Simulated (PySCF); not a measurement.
# C5H7F3N2: the cost of one run

Computed with PySCF 2.14.0 and routines of our own; the level stands in each step. Atoms count from 0.

## (1) The starting structure

17 atoms, charge -1, multiplicity 2; geometry from: GFN2-xTB.

## (2) Open-shell or spin-flip excitations: unrestricted TDDFT PBE0/def2-SVP in chloroform

The job: settings as JSON, then the geometry in Å.

```
{"job": {"kind": "uabs", "xc": "PBE0", "basis": "def2-SVP", "nstates": 10, "tda": false, "solvent": "chloroform", "pol": false}, "charge": -1, "multiplicity": 2}
C      2.917276    -1.146664    -0.211629
N      1.785214    -0.631808    -0.582706
N      0.658011    -1.211763    -0.184479
C     -0.462686    -0.477147    -0.272994
C     -0.527489     1.005619    -0.542054
C     -0.425341     1.847097     0.736901
C     -1.704041    -1.159814    -0.007260
F     -2.459010    -0.660475     1.070289
F     -2.666532    -1.046804    -1.023788
F     -1.626073    -2.474439     0.230947
H      3.025387    -1.958616     0.509077
H      3.814454    -0.722724    -0.638247
H     -1.462125     1.245896    -1.059968
H      0.314892     1.251971    -1.193622
H      0.506739     1.616819     1.248260
H     -0.443502     2.913215     0.503605
H     -1.252172     1.621668     1.407758
```

With the program's defaults for keys left out, this is: unrestricted TDDFT PBE0/def2-SVP, vertical, IEF-PCM chloroform (non-equilibrium linear response), core orbitals frozen in the response.

On the command line:

```bash
$ OMP_NUM_THREADS=1 python excited_run.py task.json out
```

The driver reads the jobs from task.json and runs them one after another.

**Question.** How long does this first job take on 1 thread of Arm Neoverse V1, shared host, and how much memory does it need?

About 74 s, with a peak of 0.82 GiB.
